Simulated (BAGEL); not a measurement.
# ROHF/6-31G(d) (density fitting with qzvpp-jkfit, spherical functions) run of SiClOF2 (SMILES [O][Si](F)(F)Cl)

Aim: the vertical doublet–quartet gap of SiClOF2 at ROHF/6-31G* (density fitting with qzvpp-jkfit, spherical functions), from 2 runs. 

Program for the calculation: BAGEL 1.2.2.

1 further run of the same task is left out (set aside as unsound or not needed).

## 1. The molecule

The species is SiClOF2 (5 atoms), meant as a doublet with charge 0. SMILES: `[O][Si](F)(F)Cl`. The coordinates come from a PBE0-D4/def2-TZVP relaxation.

Bond lengths: O1–Si2 1.641 Å, Si2–F3 1.569 Å, Si2–F4 1.569 Å, Si2–Cl5 2.005 Å. Angles: O1–Si2–F3 112.3°, O1–Si2–F4 112.3°, O1–Si2–Cl5 102.8°, F3–Si2–F4 106.3°, F3–Si2–Cl5 111.7°, F4–Si2–Cl5 111.7°.

## 2. A single-point energy at ROHF/6-31G(d) (density fitting with qzvpp-jkfit, spherical functions)

Contents of job.json:

```json
{ "bagel" : [

{
  "title" : "molecule",
  "basis" : "6-31gs.json",
  "df_basis" : "qzvpp-jkfit",
  "angstrom" : true,
  "geometry" : [
    { "atom" : "O", "xyz" : [      -0.173100,       0.048700,       1.622400 ] },
    { "atom" : "Si", "xyz" : [       0.071000,      -0.092200,       0.005600 ] },
    { "atom" : "F", "xyz" : [      -0.374600,      -1.493300,      -0.542700 ] },
    { "atom" : "F", "xyz" : [       1.581700,       0.074400,      -0.383900 ] },
    { "atom" : "Cl", "xyz" : [      -1.055100,       1.388700,      -0.742800 ] }
  ]
},

{ "title" : "rohf", "nopen" : 1 },

{ "title" : "print", "file" : "orbitals.molden", "orbitals" : true }

]}
```

The basis set 6-31G* is read from a file made from the Basis Set Exchange's data (not shown).

Started as:

```bash
$ BAGEL_NUM_THREADS=1 BAGEL job.json > job.out
```

What it wrote:

```text
* using 1 threads per process

  ===============================================================
  ===============================================================

  *** Geometry ***

  { "atom" : "O", "xyz" : [     -0.327112,      0.092030,      3.065892 ] },
  { "atom" : "Si", "xyz" : [      0.134171,     -0.174233,      0.010582 ] },
  { "atom" : "F", "xyz" : [     -0.707891,     -2.821928,     -1.025554 ] },
  { "atom" : "F", "xyz" : [      2.988980,      0.140596,     -0.725466 ] },
  { "atom" : "Cl", "xyz" : [     -1.993850,      2.624263,     -1.403689 ] },

  Number of auxiliary basis functions:      487

  Since a DF basis is specified, we compute 2- and 3-index integrals:
    o Being stored without compression. Storage requirement is 0.024 GB

  Number of basis functions:       78
  Number of electrons      :       57

    * METHOD: MOLECULE                             0.21

  *** Open-shell HF ***

  === Nuclear Repulsion ===
   309.2970366446

      * DIIS with orbital gradients will be used.

  === ROHF iteration (6-31gs.json) ===
      0      -1021.77420166          0.05623992           0.14
      1      -1021.91237354          0.05045624           0.14
      2      -1022.01295653          0.03939502           0.14
      3      -1022.27724529          0.00679807           0.14
      4      -1022.29685496          0.00328869           0.14
      5      -1022.30536387          0.00129719           0.15
      6      -1022.30685372          0.00067972           0.14
      7      -1022.30724885          0.00052083           0.14
      8      -1022.30754038          0.00042281           0.14
      9      -1022.30794314          0.00025288           0.14
     10      -1022.30810686          0.00012152           0.14
     11      -1022.30814679          0.00004458           0.14
     12      -1022.30815188          0.00001674           0.14
     13      -1022.30815299          0.00000661           0.14
     14      -1022.30815329          0.00000270           0.14
     15      -1022.30815330          0.00000123           0.14
     16      -1022.30815333          0.00000076           0.14
     17      -1022.30815332          0.00000062           0.14
     18      -1022.30815332          0.00000046           0.14
     19      -1022.30815332          0.00000019           0.14
     20      -1022.30815332          0.00000011           0.14
     21      -1022.30815332          0.00000006           0.14
     22      -1022.30815332          0.00000003           0.14
     23      -1022.30815332          0.00000002           0.14
     24      -1022.30815332          0.00000002           0.14
     25      -1022.30815332          0.00000002           0.14
     26      -1022.30815332          0.00000002           0.14
     27      -1022.30815332          0.00000002           0.14
     28      -1022.30815332          0.00000002           0.14
     29      -1022.30815332          0.00000001           0.14
     30      -1022.30815332          0.00000001           0.14
     31      -1022.30815332          0.00000001           0.14
     32      -1022.30815332          0.00000001           0.14
    * SCF iteration converged.

    * S^2 (ROHF) is 0.7500

    * Permanent dipole moment:
           (   -0.025504,     0.025302,     0.058765) a.u.

    * METHOD: ROHF                                 4.77

    * METHOD: PRINT                                0.01

  ===============================================================
```

Run time: 5.4 s. Hardware: 1 thread of Arm Neoverse V2, shared host.

## 3. The quartet at the same level

Contents of hf.json:

```json
{ "bagel": [

{
  "title": "molecule",
  "basis": "6-31gs.json",
  "df_basis": "qzvpp-jkfit",
  "angstrom": true,
  "geometry": [
    { "atom": "O", "xyz": [   -0.173100,    0.048700,    1.622400 ] },
    { "atom": "Si", "xyz": [    0.071000,   -0.092200,    0.005600 ] },
    { "atom": "F", "xyz": [   -0.374600,   -1.493300,   -0.542700 ] },
    { "atom": "F", "xyz": [    1.581700,    0.074400,   -0.383900 ] },
    { "atom": "Cl", "xyz": [   -1.055100,    1.388700,   -0.742800 ] }
  ]
},
{
  "title": "rohf",
  "nopen": 3
},
{
  "title": "print",
  "file": "orbitals.molden",
  "orbitals": true
}

]}
```

The basis set 6-31G* is read from a file made from the Basis Set Exchange's data (not shown).

Started as:

```bash
$ BAGEL_NUM_THREADS=1 BAGEL hf.json > hf.out
```

What it wrote:

```text
* using 1 threads per process

  ===============================================================
  ===============================================================

  *** Geometry ***

  { "atom" : "O", "xyz" : [     -0.327112,      0.092030,      3.065892 ] },
  { "atom" : "Si", "xyz" : [      0.134171,     -0.174233,      0.010582 ] },
  { "atom" : "F", "xyz" : [     -0.707891,     -2.821928,     -1.025554 ] },
  { "atom" : "F", "xyz" : [      2.988980,      0.140596,     -0.725466 ] },
  { "atom" : "Cl", "xyz" : [     -1.993850,      2.624263,     -1.403689 ] },

  Number of auxiliary basis functions:      487

  Since a DF basis is specified, we compute 2- and 3-index integrals:
    o Being stored without compression. Storage requirement is 0.024 GB

  Number of basis functions:       78
  Number of electrons      :       57

    * METHOD: MOLECULE                             0.21

  *** Open-shell HF ***

  === Nuclear Repulsion ===
   309.2970366446

      * DIIS with orbital gradients will be used.

  === ROHF iteration (6-31gs.json) ===
      0      -1021.18038328          0.05967479           0.14
      1      -1020.85056013          0.07278425           0.14
      2      -1019.76682746          0.09146769           0.14
      3      -1021.78259807          0.02533450           0.14
      4      -1021.90716231          0.01076784           0.14
      5      -1021.94135409          0.00356355           0.14
      6      -1021.95205613          0.00145419           0.14
      7      -1021.95693071          0.00106171           0.14
      8      -1021.96143090          0.00077197           0.14
      9      -1021.96334948          0.00051871           0.14
     10      -1021.96417554          0.00036679           0.14
     11      -1021.96456836          0.00025171           0.14
     12      -1021.96475902          0.00017785           0.14
     13      -1021.96482675          0.00011411           0.14
     14      -1021.96486502          0.00007962           0.14
     15      -1021.96487515          0.00005266           0.14
     16      -1021.96488423          0.00003184           0.15
     17      -1021.96488637          0.00001479           0.14
     18      -1021.96488972          0.00000868           0.14
     19      -1021.96488994          0.00000536           0.14
     20      -1021.96489039          0.00000367           0.14
     21      -1021.96489037          0.00000307           0.14
     22      -1021.96489040          0.00000236           0.14
     23      -1021.96489035          0.00000170           0.14
     24      -1021.96489038          0.00000126           0.14
     25      -1021.96489037          0.00000085           0.14
     26      -1021.96489041          0.00000053           0.14
     27      -1021.96489042          0.00000028           0.14
     28      -1021.96489044          0.00000012           0.14
     29      -1021.96489043          0.00000008           0.14
     30      -1021.96489043          0.00000005           0.14
     31      -1021.96489043          0.00000003           0.14
     32      -1021.96489043          0.00000002           0.14
     33      -1021.96489043          0.00000001           0.14
     34      -1021.96489043          0.00000001           0.15
    * SCF iteration converged.

    * S^2 (ROHF) is 3.7500

    * Permanent dipole moment:
           (    0.395071,    -0.388410,    -1.039057) a.u.

    * METHOD: ROHF                                 5.12

    * METHOD: PRINT                                0.01

  ===============================================================
```

Run time: 5.7 s. Hardware: 1 thread of Arm Neoverse V2, shared host; peak memory 0.11 GiB.

## 4. What came out

Level: ROHF/6-31G* (density fitting with qzvpp-jkfit, spherical functions).

| quantity | value |
| --- | --- |
| doublet: total energy | -1022.30815 Eh |
| doublet: dipole moment | 0.18 D |
| doublet: ⟨S²⟩ | 0.750 |
| quartet: total energy | -1021.96489 Eh |
| quartet: dipole moment | 2.99 D |
| quartet: ⟨S²⟩ | 3.750 |
| vertical energy of the quartet above the doublet | 9.341 eV |

What this shows: At this shape the quartet lies 9.34 eV (215 kcal/mol) above the doublet.
